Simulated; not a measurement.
# BaW3: structure types compared, part 4 of 4

Aim: relax 2 candidate structures of BaW3 by the same steps and rank them by energy.

DFT PBE, scalar-relativistic, plane waves, PAW. Earlier steps stand in the parts before.

## Step 8: Full relaxation (candidate B)

Input file input.yaml:

```yaml
crystal:
  lattice:
    - [-2.0104754089, 2.0104754089, 4.8148766948]
    - [2.0104754089, -2.0104754089, 4.8148766948]
    - [2.0104754089, 2.0104754089, -4.8148766948]
  atoms:
    - { symbol: Ba, position: [0.0, 0.0, 0.0] }
    - { symbol: W, position: [0.5, 0.5, 0.0] }
    - { symbol: W, position: [0.25, 0.75, 0.5] }
    - { symbol: W, position: [0.75, 0.25, 0.5] }
basis:
  ecutwfc: 420
kpoints:
  mp_grid: { grid: [16, 16, 16] }
hamiltonian:
  xc: pbe
scf:
  occupations: { method: gaussian, width: 0.1 }
output:
  forces: true
  stress: true
  eigenvalues: true
relax:
  adjacent_minimum: "off"
  f_tol: 0.01
  max_steps: 80
  cell: { stress_tol: 0.05 }
```

The run is started by

```sh
$ dft run input.yaml --threads 1 --pin off --max-ram 2560MiB --backend cpu --events-out ev --progress --plain --runs-dir out
```

Standard output:

```text
Warning: RAYON_NUM_THREADS=1 ignored (pool sized by the plan → 1); use --threads N
Engine: dft, aarch64-unknown-linux-gnu
Pseudopotentials: kind: paw
Pseudopotential: Ba, paw, valence charge 10, recommended cutoff 420 eV (normal), Ba.paw
Pseudopotential: W, paw, valence charge 14, recommended cutoff 420 eV (normal), W.paw
Functional definition: PBE
  parameter kappa = 0.804
  parameter beta = 0.06672455060314922
  exchange = pbe_x(kappa = kappa, mu = beta*pi^2/3)
  correlation = pbe_c(beta = beta)
Crystal: 4 atoms, lattice volume = 77.847 Å³
Basis set: ecut = 420 eV, 1509 PW (Γ), exchange–correlation on 80×80×80 points (8 copies of the dense FFT grid, shifted against one another)
Bands: 32, of which v1, the nominal top of the filled ones, is band 26 counted from 1 (25 counted from 0)
Symmetry: 16 space group operations
Space group: I4/mmm (ITA 139), of the structure as read, at distance tolerance 4.3e-5 Å
k-points: 349 of 4096
Non-local potential: Ba, projectors of the file, l = 0: 3, l = 1: 2, l = 2: 2, l = 3: 2
Non-local potential: W, projectors of the file, l = 0: 3, l = 1: 2, l = 2: 2, l = 3: 1
PAW form: soft (Blöchl's): semilocal exchange-correlation on the pseudo side does not see the compensation charge
PAW one-centre angular grid: Ba, 194 points (default); XC on 64 Gauss nodes
PAW one-centre angular grid: W, 590 points (default); XC on 64 Gauss nodes
Initial density: superposition of atomic densities (neutral atoms: chi_scale 0, normalization atom), corrected by the library's trained network
Initial wavefunctions: pseudopotential atomic-orbital guess
Functional: x = pbe(κ = 0.804, μ = 0.2195149727645171), c = pbe(β = 0.06672455060314922)
SCF iter   1: F=—  HF=-37096.719787 eV  |F-HF|=—  |Δ(HF+E_count)|=         —  Δρ=1.80e-2  dr2=6.18e-1  ethr=1.77e-3  ⟨swp⟩=5.5  Hψ=48969  notcnv=0
preconditioner: auto → Kerker (q_TF=auto, 2.551 Å⁻¹)  [metal: Δε(μ)=0.008 eV  Ē_g=5.876 eV  σ=0.100 eV  W_gap=0.05  n_scr=22 (ndim 8)  ℏωp=21.5 eV  f_vac=0.000  D(μ)=3.05/eV (n_scr^D=32)]
SCF iter   2: F=—  HF=-37096.673820 eV  |F-HF|=—  |Δ(HF+E_count)|=   4.60e-2  Δρ=9.01e-3  dr2=1.40e-1  ethr=1.19e-3  ⟨swp⟩=1.8  Hψ=14573  notcnv=0  defer=59
SCF iter   3: F=—  HF=-37096.660418 eV  |F-HF|=—  |Δ(HF+E_count)|=   1.34e-2  Δρ=1.14e-3  dr2=8.57e-4  ethr=2.69e-4  ⟨swp⟩=2.1  Hψ=14958  notcnv=0  defer=88
SCF iter   4: F=—  HF=-37096.660222 eV  |F-HF|=—  |Δ(HF+E_count)|=   1.97e-4  Δρ=2.65e-4  dr2=8.67e-5  ethr=1.65e-6  ⟨swp⟩=2.0  Hψ=19656  notcnv=0  defer=88
SCF iter   5: F=—  HF=-37096.660218 eV  |F-HF|=—  |Δ(HF+E_count)|=   3.94e-6  Δρ=5.33e-5  dr2=2.24e-6  ethr=1.67e-7  ⟨swp⟩=2.2  Hψ=17119  notcnv=0  defer=257
SCF iter   6: F=—  HF=-37096.660218 eV  |F-HF|=—  |Δ(HF+E_count)|=   2.44e-8  Δρ=1.33e-5  dr2=1.71e-7  ethr=1.92e-10  ⟨swp⟩=9.9  Hψ=61281  notcnv=0
SCF iter   7: F=-37096.660218 eV  HF=-37096.660218 eV  |F-HF|=8.44e-10  |Δ(HF+E_count)|=   1.93e-8  Δρ=2.03e-6  dr2=3.12e-9  ethr=1.92e-10  ⟨swp⟩=4.0  Hψ=39646  notcnv=0
SCF 1 converged in 7 iterations: F = -37096.660218 eV  dr2 = 3.12e-9
relax step   1: F+E_penalty+E_count = -37096.66021792 eV  Δ(F+E_penalty+E_count) = +0.000e0 eV  max|allowed force component| = 2.855e-29 eV/Å  Δτ_max = 0.0000 Å  P = -0.102 GPa  Ω = 77.847 Å³  (7 SCF iters, dr2 threshold 1.00e-7 eV, accepted)
Crystal: 4 atoms, lattice volume = 77.809 Å³
Initial density: handed on by an earlier stage of this run
Initial wavefunctions: those handed on with the density
iter 1 solved again at ethr=1.10e-5 eV; its pass at ethr=3.10e-3 eV (dr2=5.75e-3 eV) is discarded
SCF iter   1: F=—  HF=-37096.661750 eV  |F-HF|=—  |Δ(HF+E_count)|=         —  Δρ=1.64e-3  dr2=5.88e-3  ethr=1.10e-5  ⟨swp⟩=2.1  Hψ=58764  notcnv=0
preconditioner: auto → Kerker (q_TF=auto, 2.551 Å⁻¹)  [metal: Δε(μ)=0.000 eV  Ē_g=5.881 eV  σ=0.100 eV  W_gap=0.00  n_scr=22 (ndim 8)  ℏωp=21.5 eV  f_vac=0.000  D(μ)=3.50/eV (n_scr^D=32)]
SCF iter   2: F=—  HF=-37096.661310 eV  |F-HF|=—  |Δ(HF+E_count)|=   4.40e-4  Δρ=7.42e-4  dr2=1.12e-3  ethr=1.10e-5  ⟨swp⟩=1.4  Hψ=11400  notcnv=0
SCF iter   3: F=—  HF=-37096.661200 eV  |F-HF|=—  |Δ(HF+E_count)|=   1.10e-4  Δρ=1.18e-4  dr2=1.13e-5  ethr=2.16e-6  ⟨swp⟩=1.6  Hψ=12096  notcnv=0
SCF iter   4: F=—  HF=-37096.661200 eV  |F-HF|=—  |Δ(HF+E_count)|=   2.25e-7  Δρ=1.86e-5  dr2=3.71e-7  ethr=2.17e-8  ⟨swp⟩=2.0  Hψ=19630  notcnv=0
iter 5 did not close the SCF: its close was put off for the readings that it lacked (scf_convergence_deferred on its scf_iter line)
SCF iter   5: F=-37096.661200 eV  HF=-37096.661200 eV  |F-HF|=1.62e-9  |Δ(HF+E_count)|=   3.04e-8  Δρ=2.53e-6  dr2=4.77e-9  ethr=7.13e-10  ⟨swp⟩=2.0  Hψ=17870  notcnv=0
SCF iter   6: F=-37096.661200 eV  HF=-37096.661200 eV  |F-HF|=8.73e-11  |Δ(HF+E_count)|=  5.09e-10  Δρ=5.27e-7  dr2=2.50e-10  ethr=9.17e-12  ⟨swp⟩=2.7  Hψ=37649  notcnv=0
the search or the solves at the SCF's close seem to have found levels that the self-consistency loop had missed (the run counts 1). By its estimate they hold under 1e-12 electrons; where the run keeps them, the occupations were computed again with them
SCF 2 converged in 6 iterations: F = -37096.661200 eV  dr2 = 2.50e-10
relax step   2: F+E_penalty+E_count = -37096.66119977 eV  Δ(F+E_penalty+E_count) = -9.819e-4 eV  max|allowed force component| = 2.837e-29 eV/Å  Δτ_max = 0.0000 Å  P = +0.093 GPa  Ω = 77.809 Å³  energy of the carried Pulay correction = +7.902e-6 eV  (6 SCF iters, dr2 threshold 3.13e-7 eV, accepted)
Crystal: 4 atoms, lattice volume = 77.981 Å³
iter 1 solved again at ethr=1.03e-7 eV; its pass at ethr=3.10e-3 eV (dr2=5.35e-5 eV) is discarded
SCF iter   1: F=—  HF=-37096.661107 eV  |F-HF|=—  |Δ(HF+E_count)|=         —  Δρ=1.86e-4  dr2=5.73e-5  ethr=1.03e-7  ⟨swp⟩=2.2  Hψ=55801  notcnv=0
preconditioner: auto → Kerker (q_TF=auto, 2.550 Å⁻¹)  [metal: Δε(μ)=0.004 eV  Ē_g=5.871 eV  σ=0.100 eV  W_gap=0.02  n_scr=22 (ndim 8)  ℏωp=21.4 eV  f_vac=0.000  D(μ)=3.58/eV (n_scr^D=32)]
SCF iter   2: F=—  HF=-37096.661103 eV  |F-HF|=—  |Δ(HF+E_count)|=   3.92e-6  Δρ=1.04e-4  dr2=1.60e-5  ethr=1.03e-7  ⟨swp⟩=1.2  Hψ=11251  notcnv=0
SCF iter   3: F=—  HF=-37096.661100 eV  |F-HF|=—  |Δ(HF+E_count)|=   3.41e-6  Δρ=1.66e-5  dr2=3.04e-7  ethr=3.07e-8  ⟨swp⟩=2.6  Hψ=18047  notcnv=0
iter 4 did not close the SCF: its close was put off for the readings that it lacked (scf_convergence_deferred on its scf_iter line)
SCF iter   4: F=-37096.661100 eV  HF=-37096.661100 eV  |F-HF|=7.86e-9  |Δ(HF+E_count)|=   8.63e-8  Δρ=4.13e-6  dr2=1.40e-8  ethr=5.85e-10  ⟨swp⟩=2.0  Hψ=19262  notcnv=0
iter 5 did not close the SCF: its close was put off for the readings that it lacked (scf_convergence_deferred on its scf_iter line)
SCF iter   5: F=-37096.661100 eV  HF=-37096.661100 eV  |F-HF|=2.62e-10  |Δ(HF+E_count)|=  9.46e-10  Δρ=6.73e-7  dr2=5.42e-10  ethr=2.70e-11  ⟨swp⟩=2.2  Hψ=18553  notcnv=0
SCF iter   6: F=-37096.661100 eV  HF=-37096.661100 eV  |F-HF|=2.18e-11  |Δ(HF+E_count)|=  1.02e-10  Δρ=1.41e-7  dr2=2.61e-11  ethr=1.04e-12  ⟨swp⟩=2.4  Hψ=35816  notcnv=0
SCF 3 converged in 6 iterations: F = -37096.661100 eV  dr2 = 2.61e-11
relax step   3: F+E_penalty+E_count = -37096.66109983 eV  Δ(F+E_penalty+E_count) = +9.995e-5 eV  max|allowed force component| = 2.835e-29 eV/Å  Δτ_max = 0.0000 Å  P = -0.204 GPa  Ω = 77.981 Å³  energy of the carried Pulay correction = -3.086e-5 eV  (6 SCF iters, dr2 threshold 2.34e-8 eV, rejected (line search))
Crystal: 4 atoms, lattice volume = 77.863 Å³
iter 1 solved again at ethr=4.67e-8 eV; its pass at ethr=3.10e-3 eV (dr2=2.43e-5 eV) is discarded
SCF iter   1: F=—  HF=-37096.661206 eV  |F-HF|=—  |Δ(HF+E_count)|=         —  Δρ=1.27e-4  dr2=2.59e-5  ethr=4.67e-8  ⟨swp⟩=2.2  Hψ=56059  notcnv=0
preconditioner: auto → Kerker (q_TF=auto, 2.551 Å⁻¹)  [metal: Δε(μ)=0.002 eV  Ē_g=5.876 eV  σ=0.100 eV  W_gap=0.01  n_scr=22 (ndim 8)  ℏωp=21.5 eV  f_vac=0.000  D(μ)=3.56/eV (n_scr^D=32)]
SCF iter   2: F=—  HF=-37096.661208 eV  |F-HF|=—  |Δ(HF+E_count)|=   2.06e-6  Δρ=7.10e-5  dr2=7.33e-6  ethr=4.67e-8  ⟨swp⟩=1.1  Hψ=11226  notcnv=0
SCF iter   3: F=—  HF=-37096.661203 eV  |F-HF|=—  |Δ(HF+E_count)|=   4.78e-6  Δρ=1.12e-5  dr2=1.35e-7  ethr=1.41e-8  ⟨swp⟩=2.6  Hψ=18074  notcnv=0
SCF iter   4: F=—  HF=-37096.661203 eV  |F-HF|=—  |Δ(HF+E_count)|=   3.69e-7  Δρ=2.75e-6  dr2=5.91e-9  ethr=2.59e-10  ⟨swp⟩=2.0  Hψ=19401  notcnv=0
SCF iter   5: F=—  HF=-37096.661203 eV  |F-HF|=—  |Δ(HF+E_count)|=  4.00e-10  Δρ=4.51e-7  dr2=2.49e-10  ethr=1.14e-11  ⟨swp⟩=2.2  Hψ=18540  notcnv=0
SCF iter   6: F=-37096.661203 eV  HF=-37096.661203 eV  |F-HF|=0.00e0  |Δ(HF+E_count)|=  5.09e-11  Δρ=9.29e-8  dr2=1.11e-11  ethr=1.00e-12  ⟨swp⟩=5.6  Hψ=45990  notcnv=0
SCF 4 converged in 6 iterations: F = -37096.661203 eV  dr2 = 1.11e-11
relax step   4: F+E_penalty+E_count = -37096.66120347 eV  Δ(F+E_penalty+E_count) = -3.693e-6 eV  max|allowed force component| = 2.841e-29 eV/Å  Δτ_max = 0.0000 Å  P = -0.000 GPa  Ω = 77.863 Å³  energy of the carried Pulay correction = -4.227e-6 eV  (6 SCF iters, accepted)
Initial wavefunctions: pseudopotential atomic-orbital guess (no wavefunctions were taken with the density)
iter 1 solved again at ethr=4.81e-7 eV; its pass at ethr=3.10e-3 eV (dr2=2.50e-4 eV) is discarded
SCF iter   1: F=—  HF=-37096.661205 eV  |F-HF|=—  |Δ(HF+E_count)|=         —  Δρ=3.61e-5  dr2=3.27e-8  ethr=4.81e-7  ⟨swp⟩=3.1  Hψ=80590  notcnv=0
eigensolver tolerance schedule: the retry pair's looser diagonalisation over-reported the residual by 7657.44 of it (diagonalisation noise at an unbounded share of the residual, at the tolerance the schedule requests for it); recorded, not acted on — ethr = c·dr2/N_el stays at c = 1.0e-1
preconditioner: auto → Kerker (q_TF=auto, 2.551 Å⁻¹)  [metal: Δε(μ)=0.003 eV  Ē_g=5.876 eV  σ=0.100 eV  W_gap=0.02  n_scr=22 (ndim 8)  ℏωp=21.5 eV  f_vac=0.000  D(μ)=3.56/eV (n_scr^D=32)]
SCF iter   2: F=—  HF=-37096.661208 eV  |F-HF|=—  |Δ(HF+E_count)|=   3.61e-6  Δρ=1.84e-5  dr2=8.61e-9  ethr=6.28e-11  ⟨swp⟩=3.9  Hψ=29158  notcnv=0
SCF iter   3: F=—  HF=-37096.661209 eV  |F-HF|=—  |Δ(HF+E_count)|=   5.48e-7  Δρ=8.59e-7  dr2=1.87e-10  ethr=1.66e-11  ⟨swp⟩=2.3  Hψ=19962  notcnv=0
iter 4 did not close the SCF: its close was put off for the readings that it lacked (scf_convergence_deferred on its scf_iter line)
SCF iter   4: F=-37096.661209 eV  HF=-37096.661209 eV  |F-HF|=1.46e-11  |Δ(HF+E_count)|=  4.73e-10  Δρ=2.58e-7  dr2=2.60e-11  ethr=1.00e-12  ⟨swp⟩=1.3  Hψ=11318  notcnv=0
iter 5 did not close the SCF: its close was put off for the readings that it lacked (scf_convergence_deferred on its scf_iter line)
SCF iter   5: F=-37096.661209 eV  HF=-37096.661209 eV  |F-HF|=1.46e-11  |Δ(HF+E_count)|=    0.00e0  Δρ=3.88e-8  dr2=4.75e-13  ethr=1.00e-12  ⟨swp⟩=1.3  Hψ=11291  notcnv=0
iter 6 did not close the SCF: its close was put off for the readings that it lacked (scf_convergence_deferred on its scf_iter line)
SCF iter   6: F=-37096.661209 eV  HF=-37096.661209 eV  |F-HF|=7.28e-12  |Δ(HF+E_count)|=  7.28e-12  Δρ=5.04e-9  dr2=2.66e-14  ethr=1.00e-12  ⟨swp⟩=1.7  Hψ=11523  notcnv=0
iter 7 did not close the SCF: its close was put off for the readings that it lacked (scf_convergence_deferred on its scf_iter line)
SCF iter   7: F=-37096.661209 eV  HF=-37096.661209 eV  |F-HF|=7.28e-12  |Δ(HF+E_count)|=    0.00e0  Δρ=1.65e-9  dr2=2.49e-15  ethr=1.00e-12  ⟨swp⟩=1.5  Hψ=11411  notcnv=0
SCF iter   8: F=-37096.661209 eV  HF=-37096.661209 eV  |F-HF|=7.28e-12  |Δ(HF+E_count)|=  1.46e-11  Δρ=4.34e-10  dr2=9.09e-17  ethr=1.00e-12  ⟨swp⟩=3.1  Hψ=29184  notcnv=0
SCF 5 converged in 8 iterations: F = -37096.661209 eV  dr2 = 9.09e-17
relax step   5: F+E_penalty+E_count = -37096.66120876 eV  Δ(F+E_penalty+E_count) = -5.297e-6 eV  max|allowed force component| = 2.842e-29 eV/Å  Δτ_max = 0.0000 Å  P = -0.000 GPa  Ω = 77.863 Å³  stress off target by 4.00e-4 GPa  SCF on the basis re-selected at this cell (its energy is not comparable with the rows above)  (8 SCF iters)
basis re-selected at this cell: Δ(F+E_penalty+E_count) = -5.297e-6 eV, ΔP = +0.000 GPa vs the last step (what re-selecting the basis moved, of the pressure what is left beyond the Pulay correction that the steps carried, after the strain that the cell walked since its last selection, with what the two solves' SCF thresholds leave and, on support functions, any second-order correction that the steps lacked; it is no measure of the basis error at this ecutwfc). This SCF's stress stands 4.00e-4 GPa from its target on what of the cell is left free (relax.cell.stress_tol is 5.00e-2 GPa) and its largest allowed force component is 2.84e-29 eV/Å (relax.f_tol is 1.00e-2 eV/Å): within both
SCF converged after 8 iterations
Free energy (F): -37096.661209 eV
Harris-Foulkes:  -37096.661209 eV  (|F-HF|=7.28e-12)
Internal energy: -37096.643394 eV  (E = F + TS)
E sigma→0 (E₀):  -37096.652302 eV
Entropy (-TS):   -0.017814 eV (-4.454 meV/atom)
Fermi energy:    18.546063 eV
--- Per-component energies (eV) ---
  E_band       = -339.760308
  E_kinetic    = 1518.382349
  E_local      = -2410.982204  (includes V_loc(G=0)·N_el)
  E_nonlocal   = 68.173572
  E_hartree    = 873.298601
  E_xc         = -966.288744
  E_vxc        = -849.447382  (∫ρ·V_xc dr)
  E_paw        = -30915.466214  (= ΣΔE_a)
  E_vpaw       = -412.483662  (= ΣTr[D̂ρ^β])
  E_aug_tail   = -0.000182  (compensation charges beyond the density's cutoff)
  E_ewald      = -5263.760571
  E_smearing   = -0.017814  (= −TS)
  E_closure    = 0.000000  (closes the sum)
  Σ components = -37096.661209   (vs F -37096.661209, Δ=0.00e0)
--- Forces (eV/Å), atoms counted from 1 ---
  atom   1  Ba     0.00000000     0.00000000    -0.00000000
  atom   2  W      0.00000000    -0.00000000     0.00000000
  atom   3  W      0.00000000     0.00000000     0.00000000
  atom   4  W      0.00000000     0.00000000     0.00000000
  max |Σ_I F_I| component: 3.78e-29 eV/Å
--- Stress (GPa, compression-positive) ---
       -0.000400       0.000000       0.000000
        0.000000      -0.000400      -0.000000
        0.000000       0.000000       0.000172
  P = ⅓ Tr σ = -0.0002 GPa (-0.002 kbar)
--- Band table (eV; the first three rows and the last of 349) ---
  k-point 0: bands = ["-55.5014", "-55.4252", "-55.2255", "-19.9490", "-19.9490", "-19.8617", "-19.6443", "-19.5426", "-19.5426", "-19.3783", "-19.3783", "-19.3700", "-8.0462", "6.2094", "6.5493", "6.5493", "11.5029", "14.6175", "14.8402", "14.9837", "15.0610", "17.2399", "17.2399", "17.2501", "17.2905", "17.2905", "18.4566", "18.9588", "19.6687", "19.6687", "21.6312", "21.6599"]
  k-point 1: bands = ["-55.4999", "-55.4266", "-55.2255", "-19.9536", "-19.9265", "-19.8561", "-19.6525", "-19.5450", "-19.5373", "-19.4026", "-19.3766", "-19.3712", "-8.0338", "6.2091", "6.4278", "6.5209", "11.6399", "14.7695", "14.9191", "15.0980", "15.1905", "16.9313", "17.0809", "17.2908", "17.3860", "17.4492", "18.6917", "19.0521", "19.5544", "19.7028", "21.3221", "21.7345"]
  k-point 2: bands = ["-55.4957", "-55.4307", "-55.2255", "-19.9660", "-19.8619", "-19.8407", "-19.6727", "-19.5550", "-19.5252", "-19.4677", "-19.3749", "-19.3717", "-8.0013", "6.1430", "6.2094", "6.4441", "12.0141", "15.0056", "15.1515", "15.5577", "15.5630", "16.3391", "16.7801", "17.3843", "17.6698", "17.7556", "19.0406", "19.3336", "19.3351", "19.7316", "20.5756", "21.5100"]
  k-point 348: bands = ["-55.5007", "-55.4252", "-55.2261", "-19.9616", "-19.9616", "-19.7894", "-19.6431", "-19.5191", "-19.5191", "-19.4514", "-19.3887", "-19.3887", "-8.0054", "5.7704", "6.6254", "6.6254", "13.5136", "13.6294", "14.0330", "14.9813", "14.9813", "15.3799", "15.7890", "16.6141", "17.7424", "18.0460", "20.0710", "20.0710", "20.8220", "20.8220", "21.4258", "22.0512"]
--- Relaxed structure (4 steps of the walk, 3 accepted, 1 SCFs on fresh bases) ---
  F+E_penalty+E_count = -37096.66120876 eV   max|allowed force component| = 2.842e-29 eV/Å   (the final SCF, on the basis selected at the relaxed cell)
  cell:  # Å, volume = 77.8633 Å³
    - [-2.004660335802313, 2.004660335802313, 4.843852972966609]
    - [2.004660335802313, -2.004660335802313, 4.843852972966609]
    - [2.004660335802313, 2.004660335802313, -4.843852972966609]
  atoms:
    - { symbol: Ba, position: [-3.425887320660051e-41, 7.485677991886233e-37, 7.485335403154167e-37] }
    - { symbol: W, position: [0.5, 0.5, -9.376627413039658e-36] }
    - { symbol: W, position: [0.24999999999999994, 0.7500000000000001, 0.5000000000000001] }
    - { symbol: W, position: [0.7500000000000001, 0.24999999999999994, 0.5000000000000001] }
```

Wall time 5.2 min (1 thread of Arm Neoverse V1, shared host); peak memory 0.86 GiB.

The steps of the relaxation:

| step | E - E(step 1) (eV/cell) | largest force component (eV/Å) | pressure (GPa) | volume (Å³) |
| --- | --- | --- | --- | --- |
| 1 | 0.0000 | 0.0000 | -0.10 | 77.85 |
| 2 | -0.0010 | 0.0000 | 0.09 | 77.81 |
| 3 | -0.0009 | 0.0000 | -0.20 | 77.98 |
| 4 | -0.0010 | 0.0000 | 0.00 | 77.86 |
| 5 | -0.0010 | 0.0000 | 0.00 | 77.86 |

Step 1 is the start. Step 5 repeats the geometry before it on a plane-wave basis chosen anew for that cell, so its energy need not be comparable with the rows above. Step 3 was tried and not accepted.

Lengths and angles in the start's conventional setting:

|  | before | after | change |
| --- | --- | --- | --- |
| a (Å) | 4.021 | 4.009 | -0.3 % |
| b (Å) | 4.021 | 4.009 | -0.3 % |
| c (Å) | 9.630 | 9.688 | +0.6 % |
| volume (Å³/atom) | 19.46 | 19.47 | 0.0 % |
| shortest distance (Å) | 2.843 | 2.835 | -0.3 % |
| space group (0.01 Å) | I4/mmm | I4/mmm | same |

Forces and stress were held to the start's 16 operations: a distortion of lower symmetry was not tested.

## Step 9: Results

What follows sums up all 4 parts.

Formation energies count from the elements, computed with the same settings in runs not shown here.

```
candidate                                 start  space group at the end  atoms  volume (Å³/atom)  energy above the lowest (meV/atom)  gap on the mesh (eV)  formation energy (eV/atom)
        B  TiAl3 (D0_22) type (I4/mmm, No. 139)                  I4/mmm      4             19.47                                 0.0                  0.00                      +1.840
        A    Cu3Au (L1_2) type (Pm-3m, No. 221)                   Pm-3m      4             19.93                               245.7                  0.00                      +2.086
```

What this shows: B (I4/mmm) is lowest, 246 meV/atom under A. Other structures, not tried here, may lie lower. The lowest formation energy here, +1.84 eV/atom, is positive, so the elements lie lower than the structures tried; another structure of the compound can lie lower. The runs treat W without spin-orbit coupling.
